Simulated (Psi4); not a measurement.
# CH4F2NSi (SMILES [CH2][Si](N)(F)F) at UB2PLYP/cc-pVTZ (density fitting with cc-pvqz-jkfit, density fitting for correlation, sweep point 5), part 2 of 2

Psi4 1.11.

### Step 3. The singlet cation

Input file job.inp:

```
memory 1.6 GB

molecule geom {
  1 1
  C     -0.763100     1.160900    -0.667300
  Si     0.513100    -0.062600    -0.222300
  N      0.040900    -1.027100     1.079700
  F      0.867500    -0.865400    -1.552600
  F      1.891100     0.605000     0.209000
  H     -1.341000     1.694200     0.079700
  H     -0.975600     1.430100    -1.696400
  H     -0.863600    -1.465700     1.112900
  H      0.719500    -1.515700     1.640200
  symmetry c1
}

set puream true
set scf_type df
set dft_radial_points 99
set dft_spherical_points 590
set num_frozen_docc 9
set df_basis_scf cc-pvqz-jkfit

energy('b2plyp/cc-pVTZ')
print_variables()
```

Started as:

```
$ psi4 job.inp job.out -n 1
```

job.out:

```text
Psi4 1.11 release

   => Loading Basis Set <=

    Name: CC-PVTZ
    Role: ORBITAL
    Keyword: BASIS

         ---------------------------------------------------------
                                   SCF
                              RKS Reference
                        1 Threads,   1525 MiB Core
         ---------------------------------------------------------

  ==> Geometry <==

    Molecular point group: c1
    Full point group: C1

    Geometry (in Angstrom), charge = 1, multiplicity = 1:

       Center              X                  Y                   Z               Mass
    ------------   -----------------  -----------------  -----------------  -----------------
         C           -1.343254409704     1.233875909190    -0.422646557448    12.000000000000
         SI          -0.067054409704     0.010375909190     0.022353442552    27.976926534650
         N           -0.539254409704    -0.954124090810     1.324353442552    14.003074004430
         F            0.287345590296    -0.792424090810    -1.307946557448    18.998403162730
         F            1.310945590296     0.677975909190     0.453653442552    18.998403162730
         H           -1.921154409704     1.767175909190     0.324353442552     1.007825032230
         H           -1.555754409704     1.503075909190    -1.451746557448     1.007825032230
         H           -1.443754409704    -1.392724090810     1.357553442552     1.007825032230
         H            0.139345590296    -1.442724090810     1.884853442552     1.007825032230

  Running in c1 symmetry.

  Rotational constants: A =      0.13333  B =      0.12779  C =      0.11850 [cm^-1]
  Rotational constants: A =   3997.01832  B =   3831.18669  C =   3552.57290 [MHz]
  Nuclear repulsion =  250.669711442249650

  Charge       = 1
  Multiplicity = 1
  Electrons    = 48
  Nalpha       = 24
  Nbeta        = 24

  ==> Algorithm <==

  SCF Algorithm Type is DF.
  DIIS enabled.
  MOM disabled.
  Fractional occupation disabled.
  Guess Type is SAD.
  Energy threshold   = 1.00e-06
  Density threshold  = 1.00e-06
  Integral threshold = 1.00e-12

  ==> Primary Basis <==

  Basis Set: CC-PVTZ
    Blend: CC-PVTZ
    Number of shells: 76
    Number of basis functions: 210
    Number of Cartesian functions: 239
    Spherical Harmonics?: true
    Max angular momentum: 3

  ==> DFT Potential <==

   => LibXC <=

    Version 7.1.2

   => Composite Functional: B2PLYP <=

    B2PLYP Double Hybrid Exchange-Correlation Functional

    Deriv               =              1
    GGA                 =           TRUE
    Meta                =          FALSE

    Exchange Hybrid     =           TRUE
    MP2 Hybrid          =           TRUE

   => Exchange Functionals <=

    0.4700     XC_GGA_X_B88

   => Exact (HF) Exchange <=

    0.5300               HF

   => Correlation Functionals <=

    0.7300     XC_GGA_C_LYP

   => MP2 Correlation <=

    0.2700       MP2

   => LibXC Density Thresholds  <==

    XC_GGA_C_LYP:  1.00E-14
    XC_GGA_X_B88:  1.00E-15

   => Molecular Quadrature <=

    Radial Scheme          =       TREUTLER
    Pruning Scheme         =           NONE
    Nuclear Scheme         =       TREUTLER

    Blocking Scheme        =         OCTREE
    BS radius alpha        =              1
    Pruning alpha          =              1
    Radial Points          =             99
    Spherical Points       =            590
    Total Points           =         500470
    Total Blocks           =           3582
    Max Points             =            256
    Max Functions          =            210
    Weights Tolerance      =       1.00E-15

   => Loading Basis Set <=

    Name: CC-PVQZ-JKFIT
    Role: JKFIT
    Keyword: DF_BASIS_SCF

  ==> Integral Setup <==

  DFHelper Memory: AOs need 0.261 GiB; user supplied 0.261 GiB.
  SCF_SUBTYPE=INCORE selected. In-core MEM_DF algorithm will be used.
  Using in-core AOs.

  ==> MemDFJK: Density-Fitted J/K Matrices <==

    J tasked:                   Yes
    K tasked:                   Yes
    wK tasked:                   No
    Memory [MiB]:               267
    Algorithm:                 Core
    Schwarz Cutoff:           1E-12
    Mask sparsity (%):       3.8367
    Fitting Condition:        1E-10

   => Auxiliary Basis Set <=

  Basis Set: CC-PVQZ-JKFIT
    Blend: CC-PVQZ-JKFIT
    Number of shells: 204
    Number of basis functions: 776
    Number of Cartesian functions: 1023
    Spherical Harmonics?: true
    Max angular momentum: 5

  Cached 33.3% of DFT collocation blocks in 0.680 [GiB].

  Minimum eigenvalue in the overlap matrix is 1.4138159901E-03.
  Reciprocal condition number of the overlap matrix is 2.3139390330E-04.
    Using symmetric orthogonalization.

  ==> Pre-Iterations <==

  SCF Guess: Superposition of Atomic Densities via on-the-fly atomic UHF (no occupation information).

   -------------------------
    Irrep   Nso     Nmo
   -------------------------
     A        210     210
   -------------------------
    Total     210     210
   -------------------------

  ==> Iterations <==

                           Total Energy        Delta E     RMS |[F,P]|

   @DF-RKS iter SAD:  -583.13979488404323   -5.83140e+02   0.00000e+00
   @DF-RKS iter   1:  -583.50434402139012   -3.64549e-01   3.66546e-03 ADIIS/DIIS
   @DF-RKS iter   2:  -582.26055517135717    1.24379e+00   6.54980e-03 ADIIS/DIIS
   @DF-RKS iter   3:  -583.62756019806181   -1.36701e+00   1.94109e-03 ADIIS/DIIS
   @DF-RKS iter   4:  -583.69961607985954   -7.20559e-02   8.38254e-04 ADIIS/DIIS
   @DF-RKS iter   5:  -583.71309337017215   -1.34773e-02   4.63952e-04 ADIIS/DIIS
   @DF-RKS iter   6:  -583.71781859343673   -4.72522e-03   7.55311e-05 DIIS
   @DF-RKS iter   7:  -583.71799325598909   -1.74663e-04   1.76477e-05 DIIS
   @DF-RKS iter   8:  -583.71800323732350   -9.98133e-06   5.09397e-06 DIIS
   @DF-RKS iter   9:  -583.71800451826903   -1.28095e-06   2.67356e-06 DIIS
   @DF-RKS iter  10:  -583.71800496419075   -4.45922e-07   9.67795e-07 DIIS
  Energy and wave function converged.

  ==> Post-Iterations <==

   Electrons on quadrature grid:
      Ntotal   =   47.9999983994 ; deviation = -1.601e-06

    Orbital Energies [Eh]
    ---------------------

    Doubly Occupied:

       1A    -67.538440     2A    -25.547176     3A    -25.539346
       4A    -15.014060     5A    -11.037012     6A     -5.919034
       7A     -4.175281     8A     -4.174530     9A     -4.172635
      10A     -1.558682    11A     -1.536786    12A     -1.173304
      13A     -1.120425    14A     -0.871367    15A     -0.840753
      16A     -0.793559    17A     -0.771532    18A     -0.757840
      19A     -0.745091    20A     -0.717514    21A     -0.708669
      22A     -0.694584    23A     -0.682530    24A     -0.534996

    Virtual:

      25A     -0.403973    26A     -0.131901    27A     -0.100991
      28A     -0.076349    29A     -0.056335    30A     -0.044850
      31A     -0.019231    32A     -0.000026    33A      0.035819
      34A      0.039955    35A      0.066519    36A      0.081647
      37A      0.130102    38A      0.141895    39A      0.157871
      40A      0.176076    41A      0.215433    42A      0.254593
      43A      0.260559    44A      0.271218    45A      0.295923
      46A      0.324288    47A      0.349010    48A      0.362462
      49A      0.393602    50A      0.425652    51A      0.429491
      52A      0.473013    53A      0.489805    54A      0.527485
      55A      0.572865    56A      0.601060    57A      0.637153
      58A      0.643528    59A      0.669371    60A      0.720142
      61A      0.720735    62A      0.767097    63A      0.787301
      64A      0.820947    65A      0.837566    66A      0.841947
      67A      0.852092    68A      0.874215    69A      0.881009
      70A      0.914494    71A      0.928273    72A      0.963981
      73A      0.977019    74A      1.003995    75A      1.013847
      76A      1.049262    77A      1.067263    78A      1.122589
      79A      1.135735    80A      1.146840    81A      1.159890
      82A      1.210553    83A      1.214908    84A      1.245900
      85A      1.297616    86A      1.324385    87A      1.352804
      88A      1.407323    89A      1.438664    90A      1.497823
      91A      1.540177    92A      1.587590    93A      1.606193
      94A      1.673860    95A      1.707806    96A      1.733714
      97A      1.881188    98A      1.957853    99A      2.026029
     100A      2.050022   101A      2.056143   102A      2.171343
     103A      2.209616   104A      2.246991   105A      2.341618
     106A      2.373175   107A      2.384520   108A      2.446313
     109A      2.474209   110A      2.513924   111A      2.558233
     112A      2.566735   113A      2.584947   114A      2.633442
     115A      2.686069   116A      2.702874   117A      2.746247
     118A      2.787187   119A      2.827512   120A      2.836392
     121A      2.848521   122A      2.864630   123A      2.891000
     124A      2.959503   125A      3.029883   126A      3.066158
     127A      3.125381   128A      3.146484   129A      3.168375
     130A      3.188260   131A      3.192670   132A      3.232296
     133A      3.260227   134A      3.314770   135A      3.422103
     136A      3.472678   137A      3.499781   138A      3.552156
     139A      3.593533   140A      3.611793   141A      3.630296
     142A      3.656037   143A      3.752231   144A      3.807607
     145A      3.821820   146A      3.854217   147A      3.872367
     148A      3.909364   149A      3.914294   150A      3.981622
     151A      4.036661   152A      4.105139   153A      4.170611
     154A      4.293628   155A      4.340376   156A      4.366938
     157A      4.533585   158A      4.559658   159A      4.620404
     160A      4.639390   161A      4.687082   162A      4.693923
     163A      4.723846   164A      4.735975   165A      4.763405
     166A      4.788167   167A      4.813648   168A      4.848427
     169A      4.983856   170A      5.027142   171A      5.040394
     172A      5.255033   173A      5.307278   174A      5.534016
     175A      5.545116   176A      5.601349   177A      5.653093
     178A      5.686981   179A      5.691313   180A      5.900122
     181A      6.023225   182A      6.812991   183A      6.871465
     184A      6.880019   185A      6.889499   186A      6.891452
     187A      6.893844   188A      6.896731   189A      6.922018
     190A      6.936773   191A      6.945918   192A      6.949413
     193A      6.961833   194A      6.975641   195A      7.010207
     196A      7.013082   197A      8.365087   198A      8.374478
     199A      8.398975   200A      8.451974   201A      8.649115
     202A      8.682829   203A      8.730658   204A      8.765928
     205A      8.806548   206A      8.842411   207A     10.910925
     208A     11.111846   209A     11.195583   210A     12.120549

    Final Occupation by Irrep:
              A
    DOCC [    24 ]
    NA   [    24 ]
    NB   [    24 ]

  @DF-RKS Final Energy:  -583.71800496419075

   => Energetics <=

    Nuclear Repulsion Energy =            250.6697114422496497
    One-Electron Energy =               -1296.4764662307431990
    Two-Electron Energy =                 488.6431810451243791
    DFT Exchange-Correlation Energy =     -26.5544312208216482
    Empirical Dispersion Energy =           0.0000000000000000
    VV10 Nonlocal Energy =                  0.0000000000000000
    Total Energy =                       -583.7180049641907544

Computation Completed

Properties will be evaluated at   0.000000,   0.000000,   0.000000 [a0]

Properties computed using the SCF density matrix

 Multipole Moments:

 ------------------------------------------------------------------------------------
     Multipole            Electronic (a.u.)      Nuclear  (a.u.)        Total (a.u.)
 ------------------------------------------------------------------------------------

 L = 1.  Multiply by 2.5417464519 to convert [e a0] to [Debye]
 Dipole X            :          3.1143529           -5.9899898           -2.8756368
 Dipole Y            :          0.9637860            0.5185778            1.4823638
 Dipole Z            :         -2.7742621            2.7853026            0.0110405
 Magnitude           :                                                    3.2352452

 ------------------------------------------------------------------------------------

	total time  =         54 seconds =       0.90 minutes

   => Loading Basis Set <=

    Name: (CC-PVTZ AUX)
    Role: RIFIT
    Keyword: DF_BASIS_MP2

	 --------------------------------------------------------
	                          DF-MP2
	      2nd-Order Density-Fitted Moller-Plesset Theory
	              RMP2 Wavefunction,   1 Threads

	 --------------------------------------------------------

   => Auxiliary Basis Set <=

  Basis Set: (CC-PVTZ AUX)
    Blend: CC-PVTZ-RI
    Number of shells: 164
    Number of basis functions: 566
    Number of Cartesian functions: 700
    Spherical Harmonics?: true
    Max angular momentum: 4

	 --------------------------------------------------------
	                 NBF =   210, NAUX =   566
	 --------------------------------------------------------
	   CLASS    FOCC     OCC    AOCC    AVIR     VIR    FVIR
	   PAIRS       9      24      15     186     186       0
	 --------------------------------------------------------

	-----------------------------------------------------------
	 ==================> DF-MP2 Energies <====================
	-----------------------------------------------------------
	 Reference Energy          =    -583.7180049641907544 [Eh]
	 Singles Energy            =      -0.0000000000000000 [Eh]
	 Same-Spin Energy          =      -0.2796027460477094 [Eh]
	 Opposite-Spin Energy      =      -0.8507694094888496 [Eh]
	 Correlation Energy        =      -1.1303721555365591 [Eh]
	 Total Energy              =    -584.8483771197272745 [Eh]
	-----------------------------------------------------------
	 ================> DF-SCS-MP2 Energies <==================
	-----------------------------------------------------------
	 SCS Same-Spin Scale       =       0.3333333333333333 [-]
	 SCS Opposite-Spin Scale   =       1.2000000000000000 [-]
	 SCS Same-Spin Energy      =      -0.0932009153492365 [Eh]
	 SCS Opposite-Spin Energy  =      -1.0209232913866195 [Eh]
	 SCS Correlation Energy    =      -1.1141242067358559 [Eh]
	 SCS Total Energy          =    -584.8321291709265779 [Eh]
	-----------------------------------------------------------

    B2PLYP Energy Summary
    ---------------------
    DFT Reference Energy                  =  -583.7180049641907544
    Scaled MP2 Correlation                =    -0.3052004819948710
    @Final double-hybrid DFT total energy =  -584.0232054461856706

	total time  =          1 seconds =       0.02 minutes

  Variable Map:
  ----------------------------------------------------------------------------
  "B2PLYP DOUBLE-HYBRID CORRECTION ENERGY" =>      -0.305200481995
  "B2PLYP TOTAL ENERGY"                    =>    -584.023205446186
  "CURRENT ENERGY"                         =>    -584.023205446186
  "CURRENT REFERENCE ENERGY"               =>    -583.718004964191
  "DD SOLVATION ENERGY"                    =>       0.000000000000
  "DFT FUNCTIONAL TOTAL ENERGY"            =>    -583.718004964191
  "DFT TOTAL ENERGY"                       =>    -584.023205446186
  "DFT VV10 ENERGY"                        =>       0.000000000000
  "DFT XC ENERGY"                          =>     -26.554431220822
  "DOUBLE-HYBRID CORRECTION ENERGY"        =>      -0.305200481995
  "GRID ELECTRONS ALPHA"                   =>      23.999999199723
  "GRID ELECTRONS BETA"                    =>      23.999999199723
  "GRID ELECTRONS TOTAL"                   =>      47.999998399445
  "NUCLEAR REPULSION ENERGY"               =>     250.669711442250
  "ONE-ELECTRON ENERGY"                    =>   -1296.476466230743
  "PCM POLARIZATION ENERGY"                =>       0.000000000000
  "PE ENERGY"                              =>       0.000000000000
  "SCF ITERATION ENERGY"                   =>    -583.718004964191
  "SCF ITERATIONS"                         =>      10.000000000000
  "SCF TOTAL ENERGY"                       =>    -583.718004964191
  "TWO-ELECTRON ENERGY"                    =>     488.643181045124
  "XC GRID RADIAL POINTS"                  =>      99.000000000000
  "XC GRID SPHERICAL POINTS"               =>     590.000000000000
  "XC GRID TOTAL POINTS"                   =>  500470.000000000000

  Array Variable Map:
  ----------------------------------------------------------------------------
  "CURRENT DIPOLE"                         =>      -2.875636833771 ... 0.011040523930 1 by 3
  "SCF DIPOLE"                             =>      -2.875636833771 ... 0.011040523930 1 by 3
  "SCF TOTAL ENERGIES"                     =>    -583.139794884043 ... -583.718004964191 1 by 11

    Psi4 run time: 0:00:55.49
```

Run time: 57 s. Hardware: 1 thread of Intel Xeon at 2.60GHz (Ice Lake), shared host; peak memory 1.3 GiB.

### Step 4. Summary of results

This closing draws on all 2 parts.

Level: UB2PLYP/cc-pVTZ (density fitting with cc-pvqz-jkfit, density fitting for correlation, sweep point 5), 9 core orbitals frozen.

| quantity | value |
| --- | --- |
| doublet CH4F2NSi: total energy | -584.39479 Eh |
| doublet CH4F2NSi: HOMO energy (SCF part's orbitals) (highest over α and β) | -8.86 eV |
| doublet CH4F2NSi: LUMO energy (SCF part's orbitals) (lowest over α and β) | -1.08 eV |
| doublet CH4F2NSi: ⟨S²⟩ | 0.755 |
| singlet cation: total energy | -584.02321 Eh |
| singlet cation: HOMO energy (SCF part's orbitals) | -14.56 eV |
| singlet cation: LUMO energy (SCF part's orbitals) | -10.99 eV |
| singlet cation: HOMO–LUMO gap (SCF part's orbitals) | 3.57 eV |
| vertical ionisation energy (to the singlet cation) | 10.111 eV |

What this shows: The vertical ionisation energy comes to 10.11 eV (976 kJ/mol).
